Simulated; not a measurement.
# CdTe: a trial structure relaxed, part 2 of 3

The task: take a trial cell of CdTe to zero force and stress.

DFT PBE, scalar-relativistic, plane waves, PAW.

### 3 A loose first relaxation

input.yaml reads:

```yaml
crystal:
  lattice:
    - [3.647136, 0.0, 0.0]
    - [0.0, 3.647136, 0.0]
    - [0.0, 0.0, 17.0]
  atoms:
    - { symbol: Cd, position: [0.0, 0.0, 0.41686942] }
    - { symbol: Te, position: [0.5, 0.5, 0.58313058] }
  periodic: [true, true, false]
basis:
  ecutwfc: 420
kpoints:
  mp_grid: { grid: [6, 6, 1] }
hamiltonian:
  xc: pbe
scf:
  occupations: { method: gaussian, width: 0.1 }
  lower_state_search: "off"
output:
  forces: true
  stress: true
  eigenvalues: true
relax:
  adjacent_minimum: "off"
  f_tol: 0.04
  max_steps: 70
  cell: { stress_2d_tol: 0.16 }
```

Started as:

```sh
$ dft run input.yaml --threads 1 --pin off --max-ram 2048MiB --backend cpu --events-out ev --progress --plain --runs-dir out
```

The log of the run:

```text
Warning: crystal.periodic: the lattice vector that does not repeat stood 0.000° off the slab's normal, 17.000 Å along it as the deck builds it. The run solves the slab on a vector along the normal, 29.453 Å long, with every atom where it was (on the deck's vector they left 14.17 Å outside them, and the widest stretch free of ions among them is 2.83 Å). A fractional position that the run reports is one of the run's cell, which starts as this one, and not of the deck's: it goes into a deck with that cell's vectors. The slab on that cell runs as it stands in a deck that lists each atom with its symbol and moment, types crystal.periodic and leaves out crystal.checkpoint, crystal.saddle_side, crystal.structure_sha256, crystal.space_group, crystal.setting, crystal.reduce_to_primitive, crystal.supercell, crystal.defects and each atom's wyckoff. Where those keys changed the vectors of the plane, lay the indices of each lattice_plane and lattice_line anew on these rows. Along the normal they count this vector already. An outside_sphere can name other atoms there (type this run's as sites). In the order of the run's atom list the slab is: crystal.lattice: [[3.647136, 0.0, 0.0], [0.0, 3.647136, 0.0], [0.0, 0.0, 29.45287944]]; position: [0.0, 0.0, 0.24061416998079427]; position: [0.5, 0.5, 0.33657897117308133];
Warning: RAYON_NUM_THREADS=1 ignored (pool sized by the plan → 1); use --threads N
crystal.periodic: the lattice vector that does not repeat stood 0.000° off the slab's normal, 17.000 Å along it as the deck builds it. The run solves the slab on a vector along the normal, 29.453 Å long, with every atom where it was (on the deck's vector they left 14.17 Å outside them, and the widest stretch free of ions among them is 2.83 Å). A fractional position that the run reports is one of the run's cell, which starts as this one, and not of the deck's: it goes into a deck with that cell's vectors. The slab on that cell runs as it stands in a deck that lists each atom with its symbol and moment, types crystal.periodic and leaves out crystal.checkpoint, crystal.saddle_side, crystal.structure_sha256, crystal.space_group, crystal.setting, crystal.reduce_to_primitive, crystal.supercell, crystal.defects and each atom's wyckoff. Where those keys changed the vectors of the plane, lay the indices of each lattice_plane and lattice_line anew on these rows. Along the normal they count this vector already. An outside_sphere can name other atoms there (type this run's as sites). In the order of the run's atom list the slab is: crystal.lattice: [[3.647136, 0.0, 0.0], [0.0, 3.647136, 0.0], [0.0, 0.0, 29.45287944]]; position: [0.0, 0.0, 0.24061416998079427]; position: [0.5, 0.5, 0.33657897117308133];
Engine: dft, aarch64-unknown-linux-gnu
Pseudopotentials: kind: paw
Pseudopotential: Cd, paw, valence charge 20, recommended cutoff 420 eV (normal), Cd.paw
Pseudopotential: Te, paw, valence charge 16, recommended cutoff 420 eV (normal), Te.paw
Functional definition: PBE
  parameter kappa = 0.804
  parameter beta = 0.06672455060314922
  exchange = pbe_x(kappa = kappa, mu = beta*pi^2/3)
  correlation = pbe_c(beta = beta)
Crystal: 2 atoms, lattice volume = 391.770 Å³
Basis set: ecut = 420 eV, 7659 PW (Γ), exchange–correlation on 50×50×400 points (8 copies of the dense FFT grid, shifted against one another)
Bands: 22, of which v1, the nominal top of the filled ones, is band 18 counted from 1 (17 counted from 0)
Symmetry: 8 space group operations
Space group: P4mm (ITA 99), of the structure as read, at distance tolerance 7.3e-5 Å
k-points: 10 of 36
Non-local potential: Cd, projectors of the file, l = 0: 3, l = 1: 2, l = 2: 2, l = 3: 1
Non-local potential: Te, projectors of the file, l = 0: 2, l = 1: 2, l = 2: 2, l = 3: 2
PAW form: soft (Blöchl's): semilocal exchange-correlation on the pseudo side does not see the compensation charge
PAW one-centre angular grid: Cd, 590 points (default); XC on 64 Gauss nodes
PAW one-centre angular grid: Te, 590 points (default); XC on 64 Gauss nodes
Initial density: superposition of atomic densities (neutral atoms: chi_scale 0, normalization atom), corrected by the library's trained network
Initial wavefunctions: pseudopotential atomic-orbital guess
Functional: x = pbe(κ = 0.804, μ = 0.2195149727645171), c = pbe(β = 0.06672455060314922)
SCF iter   1: F=—  HF=-15233.158138 eV  |F-HF|=—  |Δ(HF+E_count)|=         —  Δρ=2.60e-3  dr2=5.24e-1  ethr=1.77e-3  ⟨swp⟩=11.4  Hψ=1433  notcnv=0
preconditioner: auto → LDOS  [metal: Δε(μ)=0.097 eV  Ē_g=9.192 eV  σ=0.100 eV  W_gap=0.49  n_scr=36 (ndim 8)  ℏωp=8.0 eV  f_vac=0.761  D(μ)=3.19/eV (n_scr^D=10)  β→1.0]
SCF iter   2: F=—  HF=-15233.131312 eV  |F-HF|=—  |Δ(HF+E_count)|=   2.68e-2  Δρ=1.22e-3  dr2=3.33e-2  ethr=1.45e-3  ⟨swp⟩=2.2  Hψ=348  notcnv=0  defer=1
SCF iter   3: F=—  HF=-15233.129428 eV  |F-HF|=—  |Δ(HF+E_count)|=   1.88e-3  Δρ=8.68e-4  dr2=9.32e-3  ethr=9.26e-5  ⟨swp⟩=2.9  Hψ=385  notcnv=0  defer=1
SCF iter   4: F=—  HF=-15233.128101 eV  |F-HF|=—  |Δ(HF+E_count)|=   1.33e-3  Δρ=1.78e-4  dr2=5.89e-4  ethr=2.59e-5  ⟨swp⟩=2.2  Hψ=329  notcnv=0  defer=1
SCF iter   5: F=—  HF=-15233.128042 eV  |F-HF|=—  |Δ(HF+E_count)|=   5.83e-5  Δρ=8.74e-5  dr2=8.42e-5  ethr=1.64e-6  ⟨swp⟩=2.8  Hψ=332  notcnv=0  defer=1
SCF iter   6: F=—  HF=-15233.127923 eV  |F-HF|=—  |Δ(HF+E_count)|=   1.19e-4  Δρ=3.07e-5  dr2=2.03e-5  ethr=2.34e-7  ⟨swp⟩=2.1  Hψ=293  notcnv=0  defer=1
SCF iter   7: F=—  HF=-15233.127925 eV  |F-HF|=—  |Δ(HF+E_count)|=   2.09e-6  Δρ=2.98e-5  dr2=4.51e-6  ethr=5.64e-8  ⟨swp⟩=2.6  Hψ=387  notcnv=0  defer=1
SCF iter   8: F=—  HF=-15233.127924 eV  |F-HF|=—  |Δ(HF+E_count)|=   1.04e-6  Δρ=1.17e-5  dr2=1.22e-6  ethr=1.25e-8  ⟨swp⟩=2.9  Hψ=414  notcnv=0  defer=1
iter 9 did not close the SCF: its close was put off until two iterations running show no level that it waits for move by more than its bar (scf_convergence_deferred on its scf_iter line)
SCF iter   9: F=-15233.127924 eV  HF=-15233.127924 eV  |F-HF|=1.78e-9  |Δ(HF+E_count)|=   1.66e-7  Δρ=2.37e-6  dr2=2.08e-8  ethr=2.78e-10  ⟨swp⟩=10.0  Hψ=1292  notcnv=0
SCF iter  10: F=-15233.127924 eV  HF=-15233.127924 eV  |F-HF|=1.74e-9  |Δ(HF+E_count)|=   6.07e-9  Δρ=3.99e-7  dr2=1.04e-9  ethr=5.79e-11  ⟨swp⟩=3.4  Hψ=861  notcnv=0
SCF 1 converged in 10 iterations: F = -15233.127924 eV  dr2 = 1.04e-9
relax step   1: F+E_penalty+E_count = -15233.12792424 eV  Δ(F+E_penalty+E_count) = +0.000e0 eV  max|allowed force component| = 2.383e-1 eV/Å  Δτ_max = 0.0000 Å  P = -4.659 N/m  Ω = 391.770 Å³  fix = [c, alpha, beta]  reactions: c +0.000 N/m  (10 SCF iters, dr2 threshold 1.00e-7 eV, accepted)
Crystal: 2 atoms, lattice volume = 357.893 Å³
Basis set: ecut = 420 eV, 6919 PW (Γ), exchange–correlation on 50×50×400 points (8 copies of the dense FFT grid, shifted against one another)
Initial density: handed on by an earlier stage of this run
Initial wavefunctions: those handed on with the density
iter 1 solved again at ethr=1.70e-5 eV; its pass at ethr=3.10e-3 eV (dr2=6.11e-3 eV) is discarded
SCF iter   1: F=—  HF=-15233.469743 eV  |F-HF|=—  |Δ(HF+E_count)|=         —  Δρ=5.50e-4  dr2=6.12e-3  ethr=1.70e-5  ⟨swp⟩=2.9  Hψ=1739  notcnv=0
preconditioner: auto → LDOS  [insulator: Δε(μ)=0.204 eV  Ē_g=9.461 eV  σ=0.100 eV  W_gap=0.62  n_scr=36 (ndim 8)  ℏωp=8.3 eV  f_vac=0.758  D(μ)=1.87/eV (n_scr^D=8)  ε∞_Penn≈1.8  β→1.0]
SCF iter   2: F=—  HF=-15233.470560 eV  |F-HF|=—  |Δ(HF+E_count)|=   8.16e-4  Δρ=6.39e-4  dr2=1.03e-2  ethr=1.70e-5  ⟨swp⟩=2.5  Hψ=345  notcnv=0
SCF iter   3: F=—  HF=-15233.469182 eV  |F-HF|=—  |Δ(HF+E_count)|=   1.38e-3  Δρ=1.08e-4  dr2=1.05e-4  ethr=1.70e-5  ⟨swp⟩=2.0  Hψ=286  notcnv=0
SCF iter   4: F=—  HF=-15233.469089 eV  |F-HF|=—  |Δ(HF+E_count)|=   9.31e-5  Δρ=3.29e-5  dr2=8.60e-6  ethr=2.91e-7  ⟨swp⟩=3.0  Hψ=371  notcnv=0
SCF iter   5: F=—  HF=-15233.469091 eV  |F-HF|=—  |Δ(HF+E_count)|=   1.57e-6  Δρ=1.30e-5  dr2=8.12e-7  ethr=2.39e-8  ⟨swp⟩=2.9  Hψ=377  notcnv=0
SCF iter   6: F=—  HF=-15233.469091 eV  |F-HF|=—  |Δ(HF+E_count)|=   5.07e-7  Δρ=8.06e-6  dr2=2.86e-7  ethr=5.56e-10  ⟨swp⟩=12.9  Hψ=1246  notcnv=0
SCF iter   7: F=-15233.469091 eV  HF=-15233.469091 eV  |F-HF|=1.68e-8  |Δ(HF+E_count)|=  1.09e-10  Δρ=2.22e-6  dr2=2.25e-8  ethr=5.56e-10  ⟨swp⟩=6.1  Hψ=851  notcnv=0
SCF 2 converged in 7 iterations: F = -15233.469091 eV  dr2 = 2.25e-8
relax step   2: F+E_penalty+E_count = -15233.46909119 eV  Δ(F+E_penalty+E_count) = -3.412e-1 eV  max|allowed force component| = 1.690e-1 eV/Å  Δτ_max = 0.0160 Å  P = -4.526 N/m  Ω = 357.893 Å³  energy of the carried Pulay correction = +1.317e-3 eV  fix = [c, alpha, beta]  reactions: c -0.000 N/m  (7 SCF iters, dr2 threshold 2.00e-7 eV, accepted)
Crystal: 2 atoms, lattice volume = 322.286 Å³
Basis set: ecut = 420 eV, 6363 PW (Γ), exchange–correlation on 50×50×400 points (8 copies of the dense FFT grid, shifted against one another)
iter 1 solved again at ethr=4.90e-5 eV; its pass at ethr=3.10e-3 eV (dr2=1.76e-2 eV) is discarded
SCF iter   1: F=—  HF=-15233.788894 eV  |F-HF|=—  |Δ(HF+E_count)|=         —  Δρ=9.26e-4  dr2=1.77e-2  ethr=4.90e-5  ⟨swp⟩=2.6  Hψ=1725  notcnv=0
preconditioner: auto → LDOS  [insulator: Δε(μ)=0.261 eV  Ē_g=9.770 eV  σ=0.100 eV  W_gap=0.67  n_scr=16 (ndim 8)  ℏωp=8.8 eV  f_vac=0.760  D(μ)=1.93/eV (n_scr^D=8)  ε∞_Penn≈1.8  β→1.0]
SCF iter   2: F=—  HF=-15233.789850 eV  |F-HF|=—  |Δ(HF+E_count)|=   9.56e-4  Δρ=9.98e-4  dr2=2.34e-2  ethr=4.90e-5  ⟨swp⟩=2.7  Hψ=408  notcnv=0
SCF iter   3: F=—  HF=-15233.786865 eV  |F-HF|=—  |Δ(HF+E_count)|=   2.98e-3  Δρ=1.90e-4  dr2=1.48e-4  ethr=4.90e-5  ⟨swp⟩=2.3  Hψ=320  notcnv=0
SCF iter   4: F=—  HF=-15233.786746 eV  |F-HF|=—  |Δ(HF+E_count)|=   1.19e-4  Δρ=8.49e-5  dr2=3.87e-5  ethr=4.11e-7  ⟨swp⟩=3.0  Hψ=394  notcnv=0
SCF iter   5: F=—  HF=-15233.786758 eV  |F-HF|=—  |Δ(HF+E_count)|=   1.21e-5  Δρ=3.31e-5  dr2=7.70e-6  ethr=1.08e-7  ⟨swp⟩=2.7  Hψ=341  notcnv=0
SCF iter   6: F=—  HF=-15233.786760 eV  |F-HF|=—  |Δ(HF+E_count)|=   1.41e-6  Δρ=1.37e-5  dr2=8.77e-7  ethr=2.14e-8  ⟨swp⟩=2.4  Hψ=393  notcnv=0
iter 7 did not close the SCF: its close was put off until two iterations running show no level that it waits for move by more than its bar (scf_convergence_deferred on its scf_iter line)
SCF iter   7: F=-15233.786760 eV  HF=-15233.786760 eV  |F-HF|=5.25e-8  |Δ(HF+E_count)|=   1.88e-7  Δρ=3.83e-6  dr2=3.93e-8  ethr=5.56e-10  ⟨swp⟩=13.6  Hψ=1237  notcnv=0
iter 8 did not close the SCF: its close was put off until two iterations running show no level that it waits for move by more than its bar (scf_convergence_deferred on its scf_iter line)
SCF iter   8: F=-15233.786760 eV  HF=-15233.786760 eV  |F-HF|=2.13e-8  |Δ(HF+E_count)|=   4.97e-8  Δρ=1.30e-6  dr2=4.35e-9  ethr=1.09e-10  ⟨swp⟩=3.2  Hψ=884  notcnv=0
SCF iter   9: F=-15233.786760 eV  HF=-15233.786760 eV  |F-HF|=4.17e-9  |Δ(HF+E_count)|=   1.84e-8  Δρ=5.73e-7  dr2=9.94e-10  ethr=1.21e-11  ⟨swp⟩=2.9  Hψ=903  notcnv=0
SCF 3 converged in 9 iterations: F = -15233.786760 eV  dr2 = 9.94e-10
relax step   3: F+E_penalty+E_count = -15233.78675979 eV  Δ(F+E_penalty+E_count) = -3.177e-1 eV  max|allowed force component| = 5.186e-3 eV/Å  Δτ_max = 0.0378 Å  P = -3.453 N/m  Ω = 322.286 Å³  energy of the carried Pulay correction = +2.946e-3 eV  fix = [c, alpha, beta]  reactions: c -0.000 N/m  (9 SCF iters, dr2 threshold 2.00e-7 eV, accepted)
[... 12 lines left out ...]
relax step   4: F+E_penalty+E_count = -15233.95910428 eV  Δ(F+E_penalty+E_count) = -1.723e-1 eV  max|allowed force component| = 7.000e-2 eV/Å  Δτ_max = 0.0271 Å  P = -0.929 N/m  Ω = 288.572 Å³  energy of the carried Pulay correction = +4.791e-3 eV  fix = [c, alpha, beta]  reactions: c -0.000 N/m  (7 SCF iters, dr2 threshold 2.00e-7 eV, accepted)
[... 12 lines left out ...]
relax step   5: F+E_penalty+E_count = -15233.98070348 eV  Δ(F+E_penalty+E_count) = -2.160e-2 eV  max|allowed force component| = 8.846e-2 eV/Å  Δτ_max = 0.0572 Å  P = +0.354 N/m  Ω = 275.384 Å³  energy of the carried Pulay correction = +5.614e-3 eV  fix = [c, alpha, beta]  reactions: c +0.000 N/m  (7 SCF iters, dr2 threshold 2.00e-7 eV, accepted)
[... 12 lines left out ...]
relax step   6: F+E_penalty+E_count = -15233.98280000 eV  Δ(F+E_penalty+E_count) = -2.097e-3 eV  max|allowed force component| = 3.014e-2 eV/Å  Δτ_max = 0.0736 Å  P = +0.333 N/m  Ω = 274.274 Å³  energy of the carried Pulay correction = +5.687e-3 eV  fix = [c, alpha, beta]  reactions: c +0.000 N/m  (7 SCF iters, dr2 threshold 2.00e-7 eV, accepted)
[... 12 lines left out ...]
relax step   7: F+E_penalty+E_count = -15233.98416418 eV  Δ(F+E_penalty+E_count) = -1.364e-3 eV  max|allowed force component| = 1.394e-2 eV/Å  Δτ_max = 0.0226 Å  P = -0.168 N/m  Ω = 277.756 Å³  energy of the carried Pulay correction = +5.462e-3 eV  fix = [c, alpha, beta]  reactions: c -0.000 N/m  (7 SCF iters, dr2 threshold 1.69e-7 eV, accepted)
[... 11 lines left out ...]
relax step   8: F+E_penalty+E_count = -15233.98450029 eV  Δ(F+E_penalty+E_count) = -3.361e-4 eV  max|allowed force component| = 2.073e-4 eV/Å  Δτ_max = 0.0084 Å  P = -0.013 N/m  Ω = 276.918 Å³  energy of the carried Pulay correction = +5.515e-3 eV  fix = [c, alpha, beta]  reactions: c -0.000 N/m  (6 SCF iters, dr2 threshold 4.31e-8 eV, accepted)
Basis set: ecut = 420 eV, 5411 PW (Γ), exchange–correlation on 48×48×400 points (8 copies of the dense FFT grid, shifted against one another)
Initial wavefunctions: pseudopotential atomic-orbital guess (no wavefunctions were taken with the density)
iter 1 solved again at ethr=1.53e-5 eV; its pass at ethr=3.10e-3 eV (dr2=5.50e-3 eV) is discarded
SCF iter   1: F=—  HF=-15233.981902 eV  |F-HF|=—  |Δ(HF+E_count)|=         —  Δρ=1.80e-4  dr2=1.31e-5  ethr=1.53e-5  ⟨swp⟩=3.5  Hψ=2072  notcnv=0
eigensolver tolerance schedule: the retry pair's looser diagonalisation over-reported the residual by 417.83 of it (diagonalisation noise at an unbounded share of the residual, at the tolerance the schedule requests for it); recorded, not acted on — ethr = c·dr2/N_el stays at c = 1.0e-1
preconditioner: auto → LDOS  [insulator: Δε(μ)=0.282 eV  Ē_g=10.118 eV  σ=0.100 eV  W_gap=0.59  n_scr=18 (ndim 8)  ℏωp=9.5 eV  f_vac=0.753  D(μ)=1.75/eV (n_scr^D=10)  ε∞_Penn≈1.9  β→1.0]
SCF iter   2: F=—  HF=-15233.981922 eV  |F-HF|=—  |Δ(HF+E_count)|=   1.99e-5  Δρ=9.27e-5  dr2=1.50e-5  ethr=3.65e-8  ⟨swp⟩=4.3  Hψ=561  notcnv=0
SCF iter   3: F=—  HF=-15233.981904 eV  |F-HF|=—  |Δ(HF+E_count)|=   1.78e-5  Δρ=3.78e-5  dr2=2.68e-6  ethr=3.65e-8  ⟨swp⟩=2.1  Hψ=401  notcnv=0
SCF iter   4: F=—  HF=-15233.981918 eV  |F-HF|=—  |Δ(HF+E_count)|=   1.35e-5  Δρ=8.03e-6  dr2=1.16e-7  ethr=7.43e-9  ⟨swp⟩=3.1  Hψ=447  notcnv=0
SCF iter   5: F=—  HF=-15233.981918 eV  |F-HF|=—  |Δ(HF+E_count)|=   6.57e-9  Δρ=9.67e-7  dr2=2.97e-9  ethr=3.22e-10  ⟨swp⟩=2.7  Hψ=429  notcnv=0
SCF iter   6: F=—  HF=-15233.981918 eV  |F-HF|=—  |Δ(HF+E_count)|=   3.96e-9  Δρ=3.48e-7  dr2=1.15e-9  ethr=8.26e-12  ⟨swp⟩=3.6  Hψ=512  notcnv=0
SCF iter   7: F=—  HF=-15233.981918 eV  |F-HF|=—  |Δ(HF+E_count)|=  1.09e-10  Δρ=1.25e-7  dr2=1.69e-10  ethr=3.18e-12  ⟨swp⟩=2.5  Hψ=305  notcnv=0
SCF iter   8: F=-15233.981918 eV  HF=-15233.981918 eV  |F-HF|=8.91e-11  |Δ(HF+E_count)|=  9.88e-10  Δρ=5.48e-8  dr2=1.80e-11  ethr=1.00e-12  ⟨swp⟩=10.6  Hψ=1207  notcnv=0
SCF 9 converged in 8 iterations: F = -15233.981918 eV  dr2 = 1.80e-11
relax step   9: F+E_penalty+E_count = -15233.98191758 eV  Δ(F+E_penalty+E_count) = +2.583e-3 eV  max|allowed force component| = 2.377e-4 eV/Å  Δτ_max = 0.0000 Å  P = -0.040 N/m  Ω = 276.918 Å³  fix = [c, alpha, beta]  reactions: c -0.000 N/m  stress off target by 4.04e-2 N/m on what of the cell is left free  SCF on the basis re-selected at this cell (its energy is not comparable with the rows above)  (8 SCF iters)
basis re-selected at this cell: Δ(F+E_penalty+E_count) = +2.583e-3 eV, ΔP = -0.027 N/m vs the last step (what re-selecting the basis moved, of the pressure what is left beyond the Pulay correction that the steps carried, after the strain that the cell walked since its last selection, with what the two solves' SCF thresholds leave and, on support functions, any second-order correction that the steps lacked; it is no measure of the basis error at this ecutwfc). The dense FFT grid was sized anew with the basis: this SCF ran on 24×24×200 points, the steps before it on 25×25×200, so part of this shift can come from that change (see relax.cell in the input reference). This SCF's stress stands 4.04e-2 N/m from its target on what of the cell is left free (relax.cell.stress_2d_tol is 1.60e-1 N/m) and its largest allowed force component is 2.38e-4 eV/Å (relax.f_tol is 4.00e-2 eV/Å): within both
SCF converged after 8 iterations
Free energy (F): -15233.981918 eV
Harris-Foulkes:  -15233.981918 eV  (|F-HF|=8.91e-11)
Internal energy: -15233.973190 eV  (E = F + TS)
E sigma→0 (E₀):  -15233.977554 eV
Entropy (-TS):   -0.008727 eV (-4.364 meV/atom)
Fermi energy:    -4.466895 eV
--- Per-component energies (eV) ---
  E_band       = -1237.061734
  E_kinetic    = 684.916072
  E_local      = -74273.516281  (includes V_loc(G=0)·N_el)
  E_nonlocal   = -278.142164
  E_hartree    = 36936.975731
  E_xc         = -300.106036
  E_vxc        = -324.405865  (∫ρ·V_xc dr)
  E_paw        = -8745.158683  (= ΣΔE_a)
  E_vpaw       = -919.864992  (= ΣTr[D̂ρ^β])
  E_aug_tail   = -0.000177  (compensation charges beyond the density's cutoff)
  E_ewald      = 30741.058348
  E_smearing   = -0.008727  (= −TS)
  E_closure    = -0.000000  (closes the sum)
  Σ components = -15233.981918   (vs F -15233.981918, Δ=0.00e0)
--- Forces (eV/Å), atoms counted from 1 ---
  atom   1  Cd    -0.00000000    -0.00000000     0.00023751
  atom   2  Te     0.00000000     0.00000000    -0.00023786
  max |Σ_I F_I| component: 3.52e-7 eV/Å
--- 2D stress c σ (N/m, compression-positive) ---
       -0.040364      -0.000000      -0.000000
       -0.000000      -0.040364       0.000000
       -0.000000       0.000000      -0.000000
  P = ½ c Tr σ = -0.0404 N/m
--- Band table (eV; the first three rows and the last of 10) ---
  k-point 0: bands = ["-106.8622", "-67.9222", "-67.9043", "-67.9043", "-41.6703", "-41.5761", "-41.4391", "-41.4391", "-41.4317", "-17.5116", "-13.4375", "-13.1240", "-12.5122", "-12.5122", "-12.3370", "-10.0761", "-7.3114", "-2.8684", "-1.7564 (-1.7564°)", "-1.7564 (-1.7564°)", "-0.5162", "0.0310"]
  k-point 1: bands = ["-106.8619", "-67.9218", "-67.9104", "-67.9038", "-41.6531", "-41.5823", "-41.4458", "-41.4386", "-41.4244", "-17.1270", "-13.3322", "-12.9805", "-12.6378", "-12.5020", "-12.4201", "-9.6443", "-6.9059", "-4.7527", "-2.4000", "-1.4033 (-1.4033°)", "-0.0723", "0.4317"]
  k-point 2: bands = ["-106.8612", "-67.9225", "-67.9209", "-67.9030", "-41.6217", "-41.5945", "-41.4591", "-41.4376", "-41.4066", "-16.0942", "-13.2281", "-12.8641", "-12.6211", "-12.5814", "-12.4813", "-8.5972", "-8.0359", "-5.8425", "-1.8274", "-1.2015", "-0.5512", "1.1781"]
  k-point 9: bands = ["-106.8597", "-67.9267", "-67.9267", "-67.9186", "-41.6290", "-41.5260", "-41.4631", "-41.4631", "-41.3788", "-13.2888", "-12.8959", "-12.8959", "-12.8112", "-12.4927", "-12.0280", "-8.2658", "-8.2658", "-4.0075", "-2.3032", "-1.8643", "-1.8643", "-0.4184"]
  ° read free of the cell's end (the report's vacuum.weakly_bound_levels)
--- Relaxed structure (8 steps of the walk, 8 accepted, 1 SCFs on fresh bases) ---
  F+E_penalty+E_count = -15233.98191758 eV   max|allowed force component| = 2.377e-4 eV/Å   (the final SCF, on the basis selected at the relaxed cell)
  cell:  # Å, volume = 276.9176 Å³
    - [3.0662770086193203, -1.3199310642259462e-33, -4.158027048040388e-129]
    - [-1.3199310642259462e-33, 3.0662770086193203, 0.0]
    - [-3.357864070717205e-128, 0.0, 29.45287944]
  atoms:
    - { symbol: Cd, position: [-4.915555505267933e-34, -3.2944368572595385e-83, 0.23813603342272083] }
    - { symbol: Te, position: [0.49999999999999994, 0.49999999999999994, 0.3390571077311547] }
```

It took 2.7 min on 1 thread of Arm Neoverse N1, shared host; peak memory 0.49 GiB.

Step by step:

```
step  energy from step 1 (eV/cell)  largest force component (eV/Å)  area (Å²)
   1                        0.0000                          0.2382     13.302
   2                       -0.3412                          0.1690     12.151
   3                       -0.6588                          0.0052     10.942
   4                       -0.8312                          0.0700      9.798
   5                       -0.8528                          0.0885      9.350
   6                       -0.8549                          0.0301      9.312
   7                       -0.8562                          0.0139      9.431
   8                       -0.8566                          0.0002      9.402
   9                       -0.8540                          0.0002      9.402
```

Step 1 is the start. The plane-wave basis is chosen anew at step 9, where the geometry repeats and the energy can jump. The program itself set the box along c to 29.5 Å, to cut off the images.

```
                                               before          after
                                 a (Å)          3.647          3.066
                                 b (Å)          3.647          3.066
                                 γ (°)           90.0           90.0
                        area (Å²/atom)           6.65           4.70
thickness between outermost nuclei (Å)           2.83           2.97
                 shortest distance (Å)          3.647          3.066
                           layer group  p4mm (No. 55)  p4mm (No. 55)
```

[end of part 2 of 3]
